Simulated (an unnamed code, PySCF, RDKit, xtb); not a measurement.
# C2OSe: from the formula to a structure

Task: start from the formula C2OSe, draw up candidate structures, narrow them down in stages, and characterise the one that lies lowest at 298.15 K.

The funnel: GFN2-xTB relaxations, single points with a density functional, relaxations at BLYP-D3(BJ)/def2-SVP, harmonic vibrations, and a last energy at a higher level. All values are calculated.

7 further runs of the same task are left out: 7 set aside as unsound or not needed.

## Step 1: Drawing up candidates

A program enumerates the bonding patterns with one Lewis structure each (two rings at most, one unusual centre or charged pair), with their diastereomers. O–O, O–halogen and N–halogen bonds and N–N–N chains are not drawn. That gives 5 candidates.

| label | SMILES | spin |
| --- | --- | --- |
| c094 | O=C=C=[Se] | singlet |
| c157 | [Se]=C1[C]O1 | triplet |
| c177 | [Se]=C1[C]O1 | singlet |
| c442 | [C]=C1O[Se]1 | triplet |
| c911 | [C]=C1O[Se]1 | singlet |

Candidates are built by distance geometry, with a force field where one applies, in up to four conformers (letters a to d). 6 starts with atoms placed at random are added, to find patterns that the rules miss.

## Step 2: Search with GFN2-xTB

All 11 starts are relaxed the same way. One of them, c276 (atoms placed at random), in full:

start.xyz

```xyz
4
c276
C      0.175400    -0.509920    -1.761150
C     -0.070180    -0.874690     0.071310
O     -1.475630    -0.680440     0.354230
Se     1.854000     0.178850     0.465800
```

Run with:

```
$ xtb start.xyz --gfn 2 --opt
```

The log of the run, shortened:

```text
* xtb version 6.7.1
[...]
          :  # basis functions                  22          :
[...]
          :  # electrons                        20          :
[...]
          :  Hamiltonian                  GFN2-xTB          :
[...]
          :  net charge                          0          :
          :  unpaired electrons                  0          :
[...]
   *** convergence criteria satisfied after 27 iterations ***
[...]
   *** GEOMETRY OPTIMIZATION CONVERGED AFTER 33 ITERATIONS ***
[...]
   *** convergence criteria satisfied after 3 iterations ***
[...]
         ::                     SUMMARY                     ::
         :::::::::::::::::::::::::::::::::::::::::::::::::::::
         :: total energy             -11.433083551590 Eh    ::
         :: gradient norm              0.000733585122 Eh/a0 ::
         :: HOMO-LUMO gap              0.000000929052 eV    ::
         ::.................................................::
         :: SCC energy               -11.580134887499 Eh    ::
         :: -> isotropic ES            0.012939316302 Eh    ::
         :: -> anisotropic ES          0.002135789985 Eh    ::
         :: -> anisotropic XC          0.003027540802 Eh    ::
         :: -> dispersion             -0.002233306604 Eh    ::
         :: repulsion energy           0.147051335910 Eh    ::
         :: add. restraining           0.000000000000 Eh    ::
         :: total charge               0.000000000000 e     ::
         :::::::::::::::::::::::::::::::::::::::::::::::::::::
[...]
        10        1.0000           -0.3687201             -10.0334 (HOMO)
        11        1.0000           -0.3687201             -10.0334 (LUMO)
[...]
     #   Z          covCN         q      C6AA      α(0)
     1   6          1.961    -0.066    32.857     9.257
     2   6          1.849     0.226    25.850     8.213
     3   8          0.856    -0.229    18.551     5.775
     4  34          0.992     0.069   224.582    26.262
[...]
     #   Z sym  total        # sym  WBO       # sym  WBO       # sym  WBO
 ---------------------------------------------------------------------------
     1   6      3.569 --     2      1.795     4      1.631     3      0.143
     2   6      3.684 --     3      1.869     1      1.795
     3   8      2.081 --     2      1.869     1      0.143
     4  34      1.720 --     1      1.631
 ---------------------------------------------------------------------------
[...]
molecular dipole:
                 x           y           z       tot (Debye)
 q only:        0.704       0.213      -0.068
   full:        0.758       0.229      -0.073       2.021
molecular quadrupole (traceless):
[...]
          | TOTAL ENERGY              -11.433083551590 Eh   |
          | GRADIENT NORM               0.000733585122 Eh/α |
          | HOMO-LUMO GAP               0.000000929052 eV   |
           -------------------------------------------------
[...]
```

## Step 3: Distinct minima at GFN2-xTB

11 of the 11 relaxations converged; 5 ended on a minimum already found. 6 distinct structures remain:

| label | start | SMILES after | spin | energy (kcal/mol) | note |
| --- | --- | --- | --- | --- | --- |
| c603 | random and drawn | O=C=C=[Se] | singlet | 0.0 |  |
| c177a | drawn | [Se]=C1[C]O1 | singlet | 53.5 |  |
| c762 | random | [O]1[C]2[Se][C]12 ‡ | singlet | 65.7 |  |
| c664 | random and drawn | [C][C]1[O][Se]1 ‡ | singlet | 66.0 |  |
| c442a | drawn | [C][C][O][Se] ‡ | triplet | 75.4 | bonds changed |
| c157a | drawn | [Se]=C1[C]O1 | triplet | 78.8 |  |

‡ marks the bonded skeleton alone, with all bonds drawn single: no Lewis structure was assigned that passes a check against the bond lengths.

GFN2-xTB has no spin polarisation, so it can't rank spin states and is rough for open shells.

## Step 4: Single points on the low minima

A choice of the minima (the low ones first, few conformers of a pattern, up to a cap) and the lowest that fell apart get a single point at r2SCAN-D4/def2-SVP on the tight-binding geometry, and one at HF/STO-3G for comparison. The lowest singlets are also tried as triplets at the same geometry (label ending in t). The first, c603:

input.yaml

```yaml
crystal:
  periodic: [false, false, false]
  atoms:
    - {symbol: C, position_ang: [0.797229, 0.238228, -0.505550]}
    - {symbol: C, position_ang: [0.873481, -0.751066, 0.280439]}
    - {symbol: O, position_ang: [0.943524, -1.668174, 1.008896]}
    - {symbol: Se, position_ang: [0.694156, 1.585152, -1.575385]}
basis:
  gaussian:
    orbitals: def2-SVP
total_charge: 0
hamiltonian:
  xc: r2scan
  dispersion: d4
scf:
  lower_state_search: off
```

Run with:

```
$ dft run input.yaml --threads 1 --pin off --max-ram 2610MiB --events-out events.jsonl --progress --plain --runs-dir runs
```

The log of the run, shortened:

```text
Warning: RAYON_NUM_THREADS=1 ignored (pool sized by the plan → 1); use --threads N
Functional definition: r2SCAN
  name "r2SCAN"
[...]
805 factors; their error is unknown
[...]
mean field -69454.15108338 eV, -2552.3929745998 hartree, gradient 1.5e-6 eV, S^2 0.000000; 0 other end points of the search recorded, 0 dependent functions left out
reference -69454.15108884 eV, -2552.3929748006 hartree; 27, 27 occupied and 47, 47 virtual orbitals, 805 factors
Total energy: -69454.17033167 eV, -2552.3936819614 hartree
Checks for a lower state left out: stability, starts, cluster_reference, orbital_swaps, neighbouring_geometries, increment
```

Wall time 12 s (1 thread of Arm Neoverse V2, shared host).

Relative energies in kcal/mol, each column from its lowest structure that stays in one piece:

| label | SMILES | spin | GFN2-xTB | HF/STO-3G | r2SCAN-D4/def2-SVP |
| --- | --- | --- | --- | --- | --- |
| c603t | O=C=C=[Se] | triplet | – | – | 0.0 |
| c603 | O=C=C=[Se] | singlet | 0.0 | 0.0 | 19.9 |
| c177a | [Se]=C1[C]O1 | singlet | 53.5 | 20.4 | 67.2 |
| c177at | [Se]=C1[C]O1 | triplet | – | – | 88.3 |
| c664 | [C][C]1[O][Se]1 ‡ | singlet | 66.0 | 73.1 | 111.0 |
| c762 | [O]1[C]2[Se][C]12 ‡ | singlet | 65.7 | 72.3 | 111.7 |
| c664t | [C][C]1[O][Se]1 ‡ | triplet | – | – | 143.8 |

‡ marks the bonded skeleton alone, with all bonds drawn single: no Lewis structure was assigned that passes a check against the bond lengths.

## Step 5: Refinement at BLYP-D3(BJ)/def2-SVP

3 candidates are relaxed at BLYP-D3(BJ)/def2-SVP (chosen among the lowest in one piece, with other spins of them). The first, c603t:

input.yaml: that of step 4 with these lines changed.

```diff
@@ -10,7 +10,9 @@
     orbitals: def2-SVP
-total_charge: 0
+magnetization:
+  spin_polarized: true
+  initial_magnetization: 2
 hamiltonian:
-  xc: r2scan
-  dispersion: d4
-scf:
-  lower_state_search: off
+  xc: {name: BLYP}
+  dispersion: d3bj
+relax:
+  f_tol: 0.003
```

Run with:

```
$ dft run input.yaml --threads 1 --pin off --max-ram 2610MiB --events-out events.jsonl --progress --plain --runs-dir runs
```

The log of the run, shortened:

```text
Warning: RAYON_NUM_THREADS=1 ignored (pool sized by the plan → 1); use --threads N
[...]
Functional definition: BLYP
  name "BLYP"
[...]
805 factors; their error is unknown
[...]
mean field -69457.77652292 eV, -2552.5262070455 hartree, gradient 4.7e-5 eV, S^2 2.002396; 0 other end points of the search recorded, 0 dependent functions left out
[...]
reference -69457.77674528 eV, -2552.5262152171 hartree; 28, 26 occupied and 46, 48 virtual orbitals, 805 factors
relax step   1: F+E_penalty+E_count = -69457.95802989 eV  Δ(F+E_penalty+E_count) = +0.000e0 eV  max|allowed force component| = 1.573e0 eV/Å  Δτ_max = 0.0000 Å  (28 SCF iters, accepted)
[...]
relax step   3: F+E_penalty+E_count = -69458.01934064 eV  Δ(F+E_penalty+E_count) = -1.545e-3 eV  max|allowed force component| = 2.550e-2 eV/Å  Δτ_max = 0.0066 Å  (31 SCF iters, accepted)
[...]
relax step   4: F+E_penalty+E_count = -69458.01935678 eV  Δ(F+E_penalty+E_count) = -1.614e-5 eV  max|allowed force component| = 2.231e-3 eV/Å  Δτ_max = 0.0007 Å  (23 SCF iters, accepted)
805 factors; their error is unknown
mean field -69457.83989838 eV, -2552.5285360507 hartree, gradient 1.5e-5 eV, S^2 2.002399; 1 other end points of the search recorded, 0 dependent functions left out
[...]
reference -69457.84012211 eV, -2552.5285442727 hartree; 28, 26 occupied and 46, 48 virtual orbitals, 805 factors
Total energy: -69458.01958051 eV, -2552.5351392472 hartree
Atom 0 at     0.796293     0.250250    -0.515096 Å, force     0.000968    -0.002231     0.002026 eV/Å
Atom 1 at     0.874287    -0.762759     0.289705 Å, force    -0.001371    -0.000149    -0.000273 eV/Å
Atom 2 at     0.945681    -1.695374     1.030517 Å, force     0.000584     0.001054    -0.000661 eV/Å
Atom 3 at     0.692129     1.612023    -1.596727 Å, force    -0.000180     0.001326    -0.001092 eV/Å
Dipole moment:    -0.019187     0.251545    -0.199784 e Å
```

Run time: 9.3 s. Hardware: 1 thread of Arm Neoverse V2, shared host.

Energy change by step (eV): 0.0000, -0.0598, -0.0613, -0.0613.

After the run. Bond lengths: C1–C2 1.296 Å, C2–O3 1.193 Å, C1–Se4 1.742 Å. Angles: C1–C2–O3 180.0°, C2–C1–Se4 180.0°.

## Step 6: After refinement

| label | spin | r2SCAN-D4/def2-SVP (kcal/mol) | BLYP-D3(BJ)/def2-SVP, relaxed (kcal/mol) | time |
| --- | --- | --- | --- | --- |
| c603t | triplet | 0.0 | 0.0 | 9.3 s |
| c603 | singlet | 19.9 | 15.5 | 15 s |
| c177a | singlet | 67.2 | 64.6 | 6.6 s |

c603t: Bond lengths: C1–C2 1.296 Å, C2–O3 1.193 Å, C1–Se4 1.742 Å. Angles: C1–C2–O3 180.0°, C2–C1–Se4 180.0°.

c603: Bond lengths: C1–C2 1.299 Å, C2–O3 1.194 Å, C1–Se4 1.742 Å. Angles: C1–C2–O3 180.0°, C2–C1–Se4 180.0°.

c177a: Bond lengths: C1–C2 1.448 Å, C1–O3 1.430 Å, C2–O3 1.375 Å, C1–Se4 1.750 Å. Angles: C1–C2–O3 60.8°, C2–C1–O3 57.1°, C2–C1–Se4 164.7°, O3–C1–Se4 138.2°, C1–O3–C2 62.1°.

## Step 7: Are they minima? Harmonic frequencies

The lowest few in one piece go on as finalists. Harmonic vibrations at BLYP-D3(BJ)/def2-SVP test each finalist and give the zero-point energy and the thermal terms. The first, c603t:

input.yaml

```yaml
crystal:
  periodic: [false, false, false]
  atoms:
    - {symbol: C, position_ang: [0.000000, 0.000000, -0.510818]}
    - {symbol: C, position_ang: [0.000000, 0.000000, 0.785321]}
    - {symbol: O, position_ang: [0.000000, 0.000000, 1.978497]}
    - {symbol: Se, position_ang: [0.000000, 0.000000, -2.253001]}
basis:
  gaussian:
    orbitals: def2-SVP
magnetization:
  spin_polarized: true
  initial_magnetization: 2
hamiltonian:
  xc: {name: BLYP}
  dispersion: d3bj
scf:
  lower_state_search: off
phonons: {}
```

Run with:

```
$ dft run input.yaml --threads 1 --pin off --max-ram 2610MiB --events-out events.jsonl --progress --plain --runs-dir runs
```

The log of the run, shortened:

```text
Warning: RAYON_NUM_THREADS=1 ignored (pool sized by the plan → 1); use --threads N
[... 2 set-up lines as earlier in the session ...]
[...]
805 factors; their error is unknown
[...]
mean field -69457.83989857 eV, -2552.5285360577 hartree, gradient 2.7e-6 eV, S^2 2.002399; 0 other end points of the search recorded, 0 dependent functions left out
[...]
reference -69457.84012231 eV, -2552.5285442797 hartree; 28, 26 occupied and 46, 48 virtual orbitals, 805 factors
[...]
805 factors; their error is unknown
mean field -69457.83989191 eV, -2552.5285358129 hartree, gradient 6.7e-7 eV, S^2 2.002399; 0 other end points of the search recorded, 0 dependent functions left out
[...]
reference -69457.84011564 eV, -2552.5285440349 hartree; 28, 26 occupied and 46, 48 virtual orbitals, 805 factors
[...]
805 factors; their error is unknown
[...]
805 factors; their error is unknown
mean field -69457.83987825 eV, -2552.5285353109 hartree, gradient 1.7e-6 eV, S^2 2.002400; 0 other end points of the search recorded, 0 dependent functions left out
[...]
reference -69457.84010204 eV, -2552.5285435349 hartree; 28, 26 occupied and 46, 48 virtual orbitals, 805 factors
Total energy: -69458.01958068 eV, -2552.5351392534 hartree
Atom 0 at     0.000000     0.000000    -0.510818 Å, force     0.000000    -0.000000     0.003059 eV/Å
Atom 1 at     0.000000     0.000000     0.785321 Å, force     0.000000    -0.000000    -0.000188 eV/Å
Atom 2 at     0.000000     0.000000     1.978497 Å, force    -0.000000     0.000000    -0.001162 eV/Å
Atom 3 at     0.000000     0.000000    -2.253001 Å, force    -0.000000     0.000000    -0.001710 eV/Å
Dipole moment:    -0.000000    -0.000000    -0.321801 e Å
Vibrations: 149.25 149.25 467.85 467.85 513.33 1427.32 2154.74 cm⁻¹, zero-point energy 0.330392 eV
Checks for a lower state left out: stability, starts, cluster_reference, orbital_swaps, neighbouring_geometries, increment
```

It took 31 s on 1 thread of Arm Neoverse V2, shared host.

## Step 8: c603 is a saddle point: moving off it

The lowest mode of c603 is imaginary, 80i cm⁻¹. The structure is pushed 0.25 Å along it and relaxed again.

input.yaml

```yaml
basis:
  gaussian:
    orbitals: def2-SVP
crystal:
  periodic: [false, false, false]
  atoms:
    - symbol: C
      position_ang: [-0.012085, -0.252631, -0.513461]
    - symbol: C
      position_ang: [-0.000992, 0.028068, 0.792360]
    - symbol: O
      position_ang: [-0.005354, 0.054267, 1.984276]
    - symbol: Se
      position_ang: [-0.002243, 0.018558, -2.258026]
hamiltonian:
  xc: {name: BLYP}
  dispersion: d3bj
scf:
  lower_state_search: "off"
relax:
  f_tol: 0.003
```

Run with:

```
$ dft run input.yaml --threads 1 --pin off --max-ram 2610MiB --events-out events.jsonl --progress --plain --runs-dir runs
```

The log of the run, shortened:

```text
Warning: RAYON_NUM_THREADS=1 ignored (pool sized by the plan → 1); use --threads N
[...]
[... 2 set-up lines as earlier in the session ...]
[...]
805 factors; their error is unknown
[...]
mean field -69457.15169825 eV, -2552.5032451625 hartree, gradient 1.1e-6 eV, S^2 0.000000; 0 other end points of the search recorded, 0 dependent functions left out
[...]
reference -69457.15193010 eV, -2552.5032536827 hartree; 27, 27 occupied and 47, 47 virtual orbitals, 805 factors
relax step   1: F+E_penalty+E_count = -69457.33062677 eV  Δ(F+E_penalty+E_count) = +0.000e0 eV  max|allowed force component| = 1.104e0 eV/Å  Δτ_max = 0.0000 Å  (54 SCF iters, accepted)
[...]
relax step   6: F+E_penalty+E_count = -69457.35174008 eV  Δ(F+E_penalty+E_count) = -1.234e-5 eV  max|allowed force component| = 6.093e-3 eV/Å  Δτ_max = 0.0023 Å  (28 SCF iters, accepted)
[...]
relax step   7: F+E_penalty+E_count = -69457.35174034 eV  Δ(F+E_penalty+E_count) = -2.669e-7 eV  max|allowed force component| = 1.997e-4 eV/Å  Δτ_max = 0.0002 Å  (15 SCF iters, accepted)
Total energy: -69457.35197059 eV, -2552.5106050349 hartree
Atom 0 at    -0.012774    -0.276235    -0.506033 Å, force     0.000001     0.000018    -0.000200 eV/Å
Atom 1 at    -0.003636     0.025065     0.774471 Å, force    -0.000001     0.000026     0.000031 eV/Å
Atom 2 at    -0.003176     0.065438     1.964513 Å, force     0.000001    -0.000011     0.000076 eV/Å
Atom 3 at    -0.001087     0.033994    -2.227803 Å, force    -0.000001    -0.000033     0.000093 eV/Å
Dipole moment:     0.003150     0.087800    -0.276221 e Å
Checks for a lower state left out: stability, starts, cluster_reference, orbital_swaps, neighbouring_geometries, increment
```

Run time: 8.1 s. Hardware: 1 thread of Arm Neoverse V2, shared host.

The energy changes by -0.15 kcal/mol.

## Step 9: Thermal terms of the finalists

At 298.15 K and 1 atm, ideal gas, rigid rotor and harmonic oscillator:

| label | SMILES | spin | point group | lowest mode (cm⁻¹) | zero-point (kcal/mol) | G − E (kcal/mol) |
| --- | --- | --- | --- | --- | --- | --- |
| c603t | O=C=C=[Se] | triplet | C∞v | 149 | 7.6 | -9.4 |
| c603 | O=C=C=[Se] | singlet | Cs | 109 | 6.9 | -10.5 |
| c177a | [Se]=C1[C]O1 | singlet | Cs | 308 | 6.2 | -11.2 |

## Step 10: Energies at the top level

Each finalist gets a single point at CCSD(T)/def2-TZVPP.

c603t, CCSD(T)/def2-TZVPP:

input.yaml

```yaml
crystal:
  periodic: [false, false, false]
  atoms:
    - {symbol: C, position_ang: [0.000000, 0.000000, -0.510818]}
    - {symbol: C, position_ang: [0.000000, 0.000000, 0.785321]}
    - {symbol: O, position_ang: [0.000000, 0.000000, 1.978497]}
    - {symbol: Se, position_ang: [0.000000, 0.000000, -2.253001]}
basis:
  gaussian: {orbitals: def2-TZVPP}
magnetization: {spin_polarized: true, initial_magnetization: 2}
correlation: {method: ccsd_t, frozen_orbitals: {C: 1, O: 1, Se: 9}}
scf: {omitted_lower_state_checks: [cluster_reference]}
```

Run with:

```
$ dft run input.yaml --threads 1 --pin off --max-ram 2610MiB --events-out events.jsonl --progress --plain --runs-dir runs
```

The log of the run, shortened:

```text
Warning: RAYON_NUM_THREADS=1 ignored (pool sized by the plan → 1); use --threads N
Functional definition: HF
  name "HF"
[...]
930 factors; integrals over basis functions are off by at most 1.2e-3 eV
[...]
mean field -69400.59549987 eV, -2550.4248432072 hartree, gradient 4.0e-9 eV, S^2 2.097238; 4 other end points of the search recorded, 0 dependent functions left out
12 core orbitals not correlated: weight in the atoms' cores, before any rotation towards them, 1.000 or more for the frozen orbitals, at most 0.000 for the correlated occupied ones
reference -69400.59549987 eV, -2550.4248432072 hartree; 16, 14 occupied and 113, 115 virtual orbitals, 930 factors
second order -20.79694126 eV of doubles, -0.00000000 eV of singles
cycle   1  -19.98406927 eV  change    8.1e-1 eV  update   1.4e-1
[...]
cycle  13  -20.82296314 eV  change    7.1e-6 eV  update   4.4e-6
perturbative correction -1.12645532 eV, -0.0413964695 hartree
Total energy: -69422.54491833 eV, -2551.2314694576 hartree
Checks for a lower state left out: cluster_reference
```

Run time: 59 s. Hardware: 1 thread of Arm Neoverse V2, shared host; peak memory 1.2 GiB.

## Step 11: c603 at CCSD(T)/def2-TZVPP

input.yaml

```yaml
crystal:
  periodic: [false, false, false]
  atoms:
    - {symbol: C, position_ang: [-0.012774, -0.276235, -0.506033]}
    - {symbol: C, position_ang: [-0.003636, 0.025065, 0.774471]}
    - {symbol: O, position_ang: [-0.003176, 0.065438, 1.964513]}
    - {symbol: Se, position_ang: [-0.001087, 0.033994, -2.227803]}
basis:
  gaussian: {orbitals: def2-TZVPP}
correlation: {method: ccsd_t, frozen_orbitals: {C: 1, O: 1, Se: 9}}
```

Run with:

```
$ dft run input.yaml --threads 1 --pin off --max-ram 2610MiB --events-out events.jsonl --progress --plain --runs-dir runs
```

The log of the run, shortened:

```text
Warning: RAYON_NUM_THREADS=1 ignored (pool sized by the plan → 1); use --threads N
[... 2 set-up lines as earlier in the session ...]
[...]
930 factors; integrals over basis functions are off by at most 1.1e-3 eV
[...]
mean field -69399.41414273 eV, -2550.3814291329 hartree, gradient 2.0e-6 eV, S^2 0.000000; 6 other end points of the search recorded, 0 dependent functions left out; unrestricted orbitals would lower it
[...]
determinant -69399.41414273 eV, -2550.3814291329 hartree, with singles and doubles -69420.99778913 eV, -2551.1746135081 hartree
determinant -69399.17061859 eV, -2550.3724797859 hartree, with singles and doubles -69420.77033475 eV, -2551.1662547139 hartree
determinant -69399.41414273 eV, -2550.3814291329 hartree, with singles and doubles -69420.90817884 eV, -2551.1713203908 hartree
determinant -69399.17061859 eV, -2550.3724797859 hartree, with singles and doubles -69420.67892021 eV, -2551.1628952916 hartree
12 core orbitals not correlated: weight in the atoms' cores, before any rotation towards them, 1.000 or more for the frozen orbitals, at most 0.000 for the correlated occupied ones
reference -69399.41414273 eV, -2550.3814291329 hartree; 15, 15 occupied and 114, 114 virtual orbitals, 930 factors
second order -21.61385314 eV of doubles, -0.00000000 eV of singles
cycle   1  -21.49403768 eV  change   -1.6e-6 eV  update   3.6e-6
perturbative correction -1.23397012 eV, -0.0453475654 hartree
Total energy: -69422.14215053 eV, -2551.2166680138 hartree
```

Wall time 1.9 min (1 thread of Arm Neoverse V2, shared host); peak memory 0.91 GiB.

For c603, c177a the log finds that unrestricted Hartree-Fock orbitals lie lower, a sign to watch the closed-shell reference there.

## Step 12: Free energies and the winner

Energies in kcal/mol from c603t; G adds the thermal terms to the CCSD(T)/def2-TZVPP energy. The columns left of the relaxed level are at the tight-binding geometries.

| label | SMILES | spin | r2SCAN-D4/def2-SVP | BLYP-D3(BJ)/def2-SVP | HF/def2-TZVPP | MP2/def2-TZVPP | CCSD(T)/def2-TZVPP | G | share at equilibrium | T1 |
| --- | --- | --- | --- | --- | --- | --- | --- | --- | --- | --- |
| c603t | O=C=C=[Se] | triplet | 0.0 | 0.0 | 0.0 | 0.0 | 0.0 | 0.0 | 100.0 % | 0.020 |
| c603 | O=C=C=[Se] | singlet | 19.9 | 15.4 | 27.2 | 8.4 | 9.3 | 8.2 | < 0.1 % | 0.017 |
| c177a | [Se]=C1[C]O1 | singlet | 67.2 | 64.6 | 66.4 | 52.8 | 51.2 | 49.4 | < 0.1 % | 0.019 |

Lowest found: c603t, `O=C=C=[Se]`, a triplet of point group C∞v. Bond lengths: C1–C2 1.296 Å, C2–O3 1.193 Å, C1–Se4 1.742 Å. Angles: C1–C2–O3 180.0°, C2–C1–Se4 180.0°.

```xyz
4

C     0.0000    0.0000   -0.5108
C     0.0000    0.0000    0.7853
O     0.0000    0.0000    1.9785
Se    0.0000    0.0000   -2.2530
```

(Part 1 of 2 ends here.)
